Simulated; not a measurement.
**Mg3BC4N3: a short molecular-dynamics run**

Aim: set Mg3BC4N3 (a stack of thin films, 11 atoms, not relaxed) in motion for 20 steps of 1.5 fs under a Langevin thermostat and barostat at 900 K and 1 GPa, and see how temperature, energy and positions respond.

Method: DFT PBE, plane waves, PAW, scalar-relativistic, no spin polarisation.

## 1. The structure to begin with

The cell holds 11 atoms (C4BMg3N3): a = 2.774 Å, b = 3.597 Å, c = 10.134 Å, α = 89.77°, β = 89.28°, γ = 99.26°.

Structure file:

```cif
data_structure
_symmetry_space_group_name_H-M 'P 1'
_symmetry_Int_Tables_number 1
_cell_length_a 2.7738
_cell_length_b 3.5966
_cell_length_c 10.1337
_cell_angle_alpha 89.771
_cell_angle_beta 89.284
_cell_angle_gamma 99.264
_cell_volume 99.77
loop_
_atom_site_label
_atom_site_type_symbol
_atom_site_fract_x
_atom_site_fract_y
_atom_site_fract_z
_atom_site_occupancy
C1 C 0.49816 0.41289 0.03899 1
C2 C 0.23505 0.83909 0.14485 1
C3 C 0.69120 0.74343 0.06253 1
C4 C 0.40192 0.22373 0.17869 1
Mg1 Mg 0.09760 0.14195 0.85267 1
Mg2 Mg 0.60397 0.63314 0.34588 1
Mg3 Mg 0.60338 0.68457 0.66249 1
N1 N 0.61099 0.65131 0.85226 1
N2 N 0.06892 0.16878 0.38179 1
N3 N 0.10636 0.14666 0.61791 1
B1 B 0.06696 0.17884 0.49896 1
```

## 2. Dynamics

input.yaml

```yaml
crystal:
  lattice:
    - [2.773741, -0.015372, 0.017274]
    - [-0.598686, -3.546393, 0.007157]
    - [0.063422, -0.031419, 10.133419]
  atoms:
    - { symbol: C, position: [0.498161, 0.412892, 0.038991] }
    - { symbol: C, position: [0.235055, 0.839094, 0.144849] }
    - { symbol: C, position: [0.691199, 0.743428, 0.062529] }
    - { symbol: C, position: [0.401921, 0.22373, 0.17869] }
    - { symbol: Mg, position: [0.097602, 0.141949, 0.85267] }
    - { symbol: Mg, position: [0.603969, 0.633141, 0.345881] }
    - { symbol: Mg, position: [0.603376, 0.684573, 0.662492] }
    - { symbol: "N", position: [0.610992, 0.651308, 0.852264] }
    - { symbol: "N", position: [0.068924, 0.16878, 0.381794] }
    - { symbol: "N", position: [0.106363, 0.146659, 0.617908] }
    - { symbol: B, position: [0.066963, 0.178836, 0.498958] }
kpoints:
  mp_grid: { grid: [5, 4, 2] }
magnetization:
  spin_polarized: false
scf:
  occupations: { method: gaussian, width: 0.1 }
hamiltonian:
  pseudopotentials: { kind: paw }
  xc: pbe
basis:
  ecutwfc: 420
md:
  timestep: 1.5
  n_steps: 20
  ensemble: npt_langevin
  temperature: 900.0
  initial_velocities: maxwell_boltzmann
  seed: 552925
  pressure: 1.0
```

On the command line:

```console
> dft run input.yaml --threads 2 --pin off --max-ram 2560MiB --backend cpu --events-out ev --progress --plain --runs-dir out
```

The log of the run, cut to the lines that bear on the results:

```text
Warning: md: disabling space-group detection — thermal motion breaks the input geometry's symmetry, so no spatial operation reduces the k-mesh or symmetrises the density; time reversal is kept, so that k and −k are solved as one point where they differ and the mesh holds both, and exact [...]
Warning: RAYON_NUM_THREADS=2 ignored (pool sized by the plan → 2); use --threads N
[...]
Pseudopotentials: kind: paw
Pseudopotential: C, paw, valence charge 4, recommended cutoff 420 eV (normal), C.paw
Pseudopotential: Mg, paw, valence charge 10, recommended cutoff 420 eV (normal), Mg.paw
Pseudopotential: N, paw, valence charge 5, recommended cutoff 420 eV (normal), N.paw
Pseudopotential: B, paw, valence charge 3, recommended cutoff 420 eV (normal), B.paw
Functional definition: PBE
[...]
Crystal: 11 atoms, lattice volume = 99.769 Å³
Basis set: ecut = 420 eV (smoothed over ±3.0 %; plane waves to 437.0 eV, density to 1747.9 eV), 2071 PW (Γ), exchange–correlation on 40×50×144 points (8 copies of the dense FFT grid, shifted against one another)
Bands: 43, of which v1, the nominal top of the filled ones, is band 32 counted from 1 (31 counted from 0)
Symmetry: 1 space group operations
k-points: 22 of 40 (time reversal used)
[...]
SCF iter   1: F=—  HF=-8072.396889 eV  |F-HF|=—  |Δ(HF+E_count)|=         —  Δρ=1.76e-2  dr2=3.33e-1  ethr=1.77e-3  ⟨swp⟩=6.4  Hψ=4078  notcnv=0  defer=24
[...]
md step     0: t =     0.00 fs  T =   818.2 K  F+E_penalty+E_count = -8072.34853880 eV  E_kin = 1.163340 eV  conserved = -8070.91947109 eV  P_inst = 31.6966 GPa  V = 99.7686 Å³  selection 1  (11 SCF iters)
[...]
md step     1: t =     1.50 fs  T =   961.9 K  F+E_penalty+E_count = -8072.58331633 eV  E_kin = 1.367738 eV  conserved = -8070.92096089 eV  P_inst = 31.8512 GPa  V = 99.8045 Å³  selection 1  (9 SCF iters)
[...]
SCF iter   1: F=—  HF=-8073.459663 eV  |F-HF|=—  |Δ(HF+E_count)|=         —  Δρ=9.89e-3  dr2=7.33e-2  ethr=1.14e-4  ⟨swp⟩=2.2  Hψ=4943  notcnv=0
[...]
```

## 3. The log goes on

The log, continued, cut to the lines that bear on the results:

```text
SCF iter   2: F=—  HF=-8073.444851 eV  |F-HF|=—  |Δ(HF+E_count)|=   1.48e-2  Δρ=5.30e-3  dr2=2.46e-2  ethr=1.14e-4  ⟨swp⟩=1.0  Hψ=946  notcnv=0
[...]
md step     2: t =     3.00 fs  T =  1491.2 K  F+E_penalty+E_count = -8073.43812867 eV  E_kin = 2.120240 eV  conserved = -8070.95365019 eV  P_inst = 29.3139 GPa  V = 99.8985 Å³  selection 1  (8 SCF iters)
[...]
md step     6: t =     9.00 fs  T =  2368.8 K  F+E_penalty+E_count = -8075.02565256 eV  E_kin = 3.368045 eV  conserved = -8070.96564788 eV  P_inst = 20.8550 GPa  V = 100.6520 Å³  selection 1  (10 SCF iters)
[...]
md step    10: t =    15.00 fs  T =  2047.4 K  F+E_penalty+E_count = -8074.82282362 eV  E_kin = 2.911103 eV  conserved = -8070.96323105 eV  P_inst = 15.4514 GPa  V = 102.2347 Å³  selection 1  (9 SCF iters)
[...]
  atom   5  Mg    -0.00002758    -0.23121838    -1.02616641
  atom   6  Mg     0.15822872     0.21350498     0.88405867
  atom   7  Mg     0.74455236     0.04317221     1.29760984
  atom   8  N      0.28618983     0.52356593     0.29867762
[...]
--- Stress (GPa, compression-positive) ---
        8.898517       1.557790       2.329719
        1.557788      -9.197219      -6.577417
        2.329723      -6.577402      30.142654
  P = ⅓ Tr σ = 9.9480 GPa (99.480 kbar)
--- MD trajectory: 20 steps, t = 0.0 → 30.0 fs ---
  final state: T = 2110.6 K   F+E_penalty+E_count = -8076.56387253 eV   E_kin = 3.000956 eV
  conserved energy: peak-to-peak 7.040e-2 eV (6.400e-3 eV/atom) at the most on one of 2 selections of grids, which stood over 28.5 fs
  cell: V = 107.3195 Å³ at the end; means of 21 rows, the approach among them: V = 102.6930 Å³, P_inst = 18.5956 GPa
  mean static stress (GPa): xx 16.3178  yy 11.3368  zz 19.2393  yz -1.8442  xz 0.0859  xy -7.6383
  the result is of one more SCF, on plane waves selected at the last cell: its energy does not rank with the rows'
```

It took 74 s on 2 threads of an Arm CPU, shared host; peak memory 0.42 GiB.

## 4. What the atoms did

The trajectory, step by step (energies from step 0); msd is the mean square displacement from the start, the centre of mass held:

```
time (fs)  T (K)  potential energy change (meV/atom)  conserved energy change (meV/atom)  volume (Å³/atom)  pressure (GPa)  msd C (Å²)  msd Mg (Å²)  msd N (Å²)  msd B (Å²)
      0.0    818                                 0.0                                0.00              9.07            31.7       0.000        0.000       0.000       0.000
      1.5    962                               -21.3                               -0.14              9.07            31.9       0.001        0.000       0.000       0.000
      3.0   1491                               -99.1                               -3.11              9.08            29.3       0.003        0.001       0.001       0.001
      4.5   2077                              -188.8                               -5.33              9.09            25.8       0.007        0.002       0.002       0.002
      6.0   2569                              -249.8                               -6.40              9.11            23.1       0.016        0.004       0.006       0.003
      7.5   2620                              -266.0                               -5.94              9.13            21.5       0.029        0.007       0.013       0.004
      9.0   2369                              -243.4                               -4.20              9.15            20.9       0.045        0.010       0.021       0.004
     10.5   2108                              -211.0                               -1.74              9.18            20.3       0.061        0.014       0.031       0.006
     12.0   2082                              -200.5                               -1.68              9.22            19.1       0.077        0.019       0.041       0.008
     13.5   1999                              -211.8                               -2.98              9.25            17.1       0.092        0.025       0.050       0.010
     15.0   2047                              -224.9                               -3.98              9.29            15.5       0.107        0.031       0.056       0.013
     16.5   1938                              -225.9                               -3.45              9.34            14.6       0.123        0.037       0.060       0.017
     18.0   1770                              -225.7                               -2.00              9.38            14.3       0.140        0.044       0.061       0.023
     19.5   1802                              -245.4                               -1.88              9.42            14.1       0.155        0.050       0.059       0.030
     21.0   1949                              -283.4                               -2.93              9.47            13.7       0.171        0.056       0.054       0.037
     22.5   2172                              -322.4                               -3.45              9.51            13.3       0.189        0.063       0.048       0.044
     24.0   2301                              -352.4                               -3.28              9.56            13.0       0.210        0.070       0.041       0.048
     25.5   2308                              -374.3                               -2.78              9.61            12.9       0.235        0.077       0.036       0.050
     27.0   2344                              -390.3                               -3.17              9.66            12.9       0.263        0.083       0.032       0.050
     28.5   2314                              -395.4                               -3.55              9.71            12.9       0.294        0.089       0.032       0.048
     30.0   2111                              -383.2                               -3.17              9.76            12.9       0.327        0.095       0.032       0.045
```

time (fs), T (K) and a bar:
```
      0.0        818 
      1.5        962 ##
      3.0       1491 ###########
      4.5       2077 #####################
      6.0       2569 #############################
      7.5       2620 ##############################
      9.0       2369 ##########################
     10.5       2108 #####################
     12.0       2082 #####################
     13.5       1999 ####################
     15.0       2047 ####################
     16.5       1938 ###################
     18.0       1770 ################
     19.5       1802 ################
     21.0       1949 ###################
     22.5       2172 #######################
     24.0       2301 #########################
     25.5       2308 #########################
     27.0       2344 #########################
     28.5       2314 #########################
     30.0       2111 ######################
```

## 5. Positions and forces

Extended XYZ, with forces in eV/Å:

```xyz
11
Lattice="2.775 -0.015 0.017 -0.599 -3.548 0.007 0.063 -0.031 10.138" Properties=species:S:1:pos:R:3:forces:R:3 pbc="T T T" time_fs=3.0 T=1491 dE=-1.0896
C     1.183   -1.457    0.432   -0.103    6.485    0.325
C     0.130   -2.966    1.449   -1.516   -1.450   -0.161
C     1.461   -2.682    0.689    2.652   -6.434    2.984
C     0.987   -0.826    1.775   -0.303    0.975   -4.037
Mg    0.260   -0.526    8.673   -0.002   -0.409    0.767
Mg    1.321   -2.261    3.508    0.546   -0.223   -1.858
Mg    1.266   -2.462    6.727   -0.459    0.420   -0.832
N     1.349   -2.342    8.642   -0.312    0.161    0.029
N     0.129   -0.631    3.854   -1.366    0.230   -7.316
N     0.269   -0.543    6.284    1.094    0.382    9.798
B     0.132   -0.630    5.071   -0.231   -0.137    0.301
11
Lattice="2.779 -0.015 0.017 -0.600 -3.554 0.007 0.064 -0.031 10.154" Properties=species:S:1:pos:R:3:forces:R:3 pbc="T T T" time_fs=7.5 T=2620 dE=-2.9263
C     1.256   -1.360    0.483    2.352   -3.069   -1.490
C     0.071   -2.950    1.403   -0.463   -2.778    1.256
C     1.479   -2.792    0.780    0.474    2.717    0.042
C     0.986   -0.841    1.650   -1.358    2.999   -0.140
Mg    0.297   -0.515    8.723   -0.166   -0.212    0.443
Mg    1.326   -2.250    3.474    0.684   -0.484   -1.583
Mg    1.211   -2.464    6.726   -0.135    0.076   -0.495
N     1.331   -2.350    8.641   -0.283   -0.066   -0.131
N     0.139   -0.652    3.770   -1.455    0.407    0.631
N     0.314   -0.549    6.409    0.006    0.237    0.864
B     0.158   -0.616    5.089    0.343    0.173    0.603
11
Lattice="2.789 -0.015 0.017 -0.602 -3.565 0.007 0.064 -0.032 10.188" Properties=species:S:1:pos:R:3:forces:R:3 pbc="T T T" time_fs=12.0 T=2082 dE=-2.2055
C     1.372   -1.321    0.487    3.534   -7.315   -5.120
C     0.011   -2.985    1.369    1.023   -2.735    2.362
C     1.498   -2.872    0.875   -1.274    5.992   -1.612
C     0.965   -0.810    1.524   -2.330    4.081    4.288
Mg    0.326   -0.503    8.792   -0.199   -0.196    0.070
Mg    1.341   -2.245    3.441    0.692   -0.490   -1.249
Mg    1.153   -2.467    6.724    0.247   -0.218    0.155
N     1.325   -2.371    8.661   -0.224   -0.099    0.043
N     0.131   -0.665    3.708   -1.149    0.531    4.207
N     0.361   -0.547    6.561   -0.813    0.331   -4.534
B     0.186   -0.608    5.115    0.492    0.117    1.390
11
Lattice="2.796 -0.015 0.017 -0.604 -3.575 0.007 0.064 -0.032 10.216" Properties=species:S:1:pos:R:3:forces:R:3 pbc="T T T" time_fs=15.0 T=2047 dE=-2.4743
C     1.482   -1.353    0.441    0.553   -4.601   -0.511
C    -0.022   -3.033    1.369    1.027   -0.389    2.271
C     1.499   -2.873    0.927   -1.715    6.315   -2.145
C     0.932   -0.753    1.473    0.966   -1.354   -0.041
Mg    0.346   -0.496    8.845   -0.204   -0.242   -0.040
Mg    1.354   -2.245    3.420    0.655   -0.365   -0.935
Mg    1.115   -2.473    6.722    0.488   -0.345    0.555
N     1.320   -2.390    8.679   -0.149   -0.036    0.285
N     0.124   -0.670    3.699   -0.890    0.537    5.290
N     0.385   -0.548    6.629   -1.078    0.421   -5.388
B     0.205   -0.610    5.156    0.348    0.058    0.660
11
Lattice="2.805 -0.016 0.017 -0.605 -3.586 0.007 0.064 -0.032 10.247" Properties=species:S:1:pos:R:3:forces:R:3 pbc="T T T" time_fs=18.0 T=1770 dE=-2.4825
C     1.590   -1.422    0.393   -2.192   -1.219    2.079
C    -0.055   -3.084    1.382   -0.220    3.895    1.385
C     1.488   -2.833    0.957   -1.203    5.476   -1.812
C     0.905   -0.704    1.426    4.247   -8.162   -2.554
Mg    0.363   -0.495    8.896   -0.161   -0.310   -0.110
Mg    1.365   -2.243    3.400    0.612   -0.222   -0.613
Mg    1.084   -2.483    6.728    0.658   -0.364    0.834
N     1.315   -2.415    8.701   -0.039    0.012    0.566
N     0.123   -0.672    3.720   -0.691    0.451    5.676
N     0.401   -0.543    6.666   -1.175    0.374   -5.274
B     0.224   -0.615    5.207    0.164    0.069   -0.178
11
Lattice="2.818 -0.016 0.018 -0.608 -3.603 0.007 0.064 -0.032 10.296" Properties=species:S:1:pos:R:3:forces:R:3 pbc="T T T" time_fs=22.5 T=2172 dE=-3.5459
C     1.703   -1.539    0.352   -2.751    4.560    0.211
C    -0.114   -3.109    1.424    0.757    0.711    0.828
C     1.457   -2.718    0.972   -0.390   -0.631    1.672
C     0.921   -0.745    1.326    2.712   -4.389   -3.732
Mg    0.382   -0.493    8.978   -0.030   -0.425   -0.279
Mg    1.377   -2.241    3.366    0.507   -0.088   -0.244
Mg    1.054   -2.509    6.751    0.769   -0.153    1.160
N     1.316   -2.451    8.751    0.092    0.092    0.604
N     0.126   -0.668    3.807   -0.447    0.143    5.125
N     0.411   -0.528    6.658   -0.908    0.177   -2.944
B     0.257   -0.619    5.282   -0.311    0.003   -2.400
11
Lattice="2.832 -0.016 0.018 -0.611 -3.621 0.007 0.065 -0.032 10.347" Properties=species:S:1:pos:R:3:forces:R:3 pbc="T T T" time_fs=27.0 T=2344 dE=-4.2937
C     1.775   -1.582    0.303   -1.197    5.117   -3.255
C    -0.153   -3.118    1.483    3.401   -3.096    0.157
C     1.427   -2.629    1.011   -1.298   -3.817    3.835
C     0.980   -0.849    1.175   -0.802    2.172   -1.382
Mg    0.407   -0.493    9.059    0.028   -0.354   -0.695
Mg    1.400   -2.248    3.333    0.261    0.129    0.360
Mg    1.037   -2.533    6.782    0.794   -0.002    1.364
N     1.313   -2.491    8.819    0.187    0.279    0.366
N     0.118   -0.651    3.964   -0.465   -0.702    0.486
N     0.400   -0.511    6.619   -0.356    0.161    0.609
B     0.283   -0.624    5.306   -0.553    0.114   -1.844
11
Lattice="2.842 -0.016 0.018 -0.613 -3.634 0.007 0.065 -0.032 10.383" Properties=species:S:1:pos:R:3:forces:R:3 pbc="T T T" time_fs=30.0 T=2111 dE=-4.2153
C     1.810   -1.572    0.241   -0.440    0.448   -3.639
C    -0.142   -3.151    1.528    3.624   -2.930   -0.711
C     1.395   -2.601    1.064   -0.457   -1.539    2.385
C     1.021   -0.902    1.065   -2.738    4.218    1.478
Mg    0.428   -0.492    9.108    0.000   -0.231   -1.026
Mg    1.423   -2.254    3.317    0.158    0.213    0.884
Mg    1.033   -2.549    6.809    0.745    0.043    1.298
N     1.312   -2.518    8.865    0.286    0.524    0.299
N     0.111   -0.641    4.071   -1.176   -1.199   -6.211
N     0.382   -0.504    6.603   -0.032    0.253    2.649
B     0.283   -0.623    5.310    0.030    0.199    2.594
```

## 6. Results

```
                              quantity                                   value
                                length                      20 steps of 1.5 fs
      temperature, first and last step                          818 and 2111 K
              temperature, second half        mean 2096 K, from 1770 to 2344 K
         potential energy, second half            -311 meV/atom from the start
largest change of the conserved energy                           6.40 meV/atom
           volume, first and last step                   9.07 and 9.76 Å³/atom
 mean square displacement, second half  C 0.201, Mg 0.063, N 0.046, B 0.037 Å²
```

**Reading.** Against a set 900 K the second half averages 2096 K with a spread of 201 K (in equilibrium 11 atoms would scatter by about 222 K, over a far longer run). The conserved energy strays from its start by at most 6.40 meV/atom, 2.5 % of the mean kinetic energy, fair for a step of 1.5 fs. The atom that moves most swings out by 0.77 Å (the median distance to the nearest neighbour, bonds to H left out, is 1.43 Å), and none ends a neighbour distance from its start. The volume changes by +7.6 % from first to last step, and is still moving at the end, so it is no equilibrium value. A run of 30 fs with 11 atoms shows the motion but fixes no equilibrium value. The k-mesh is coarse.
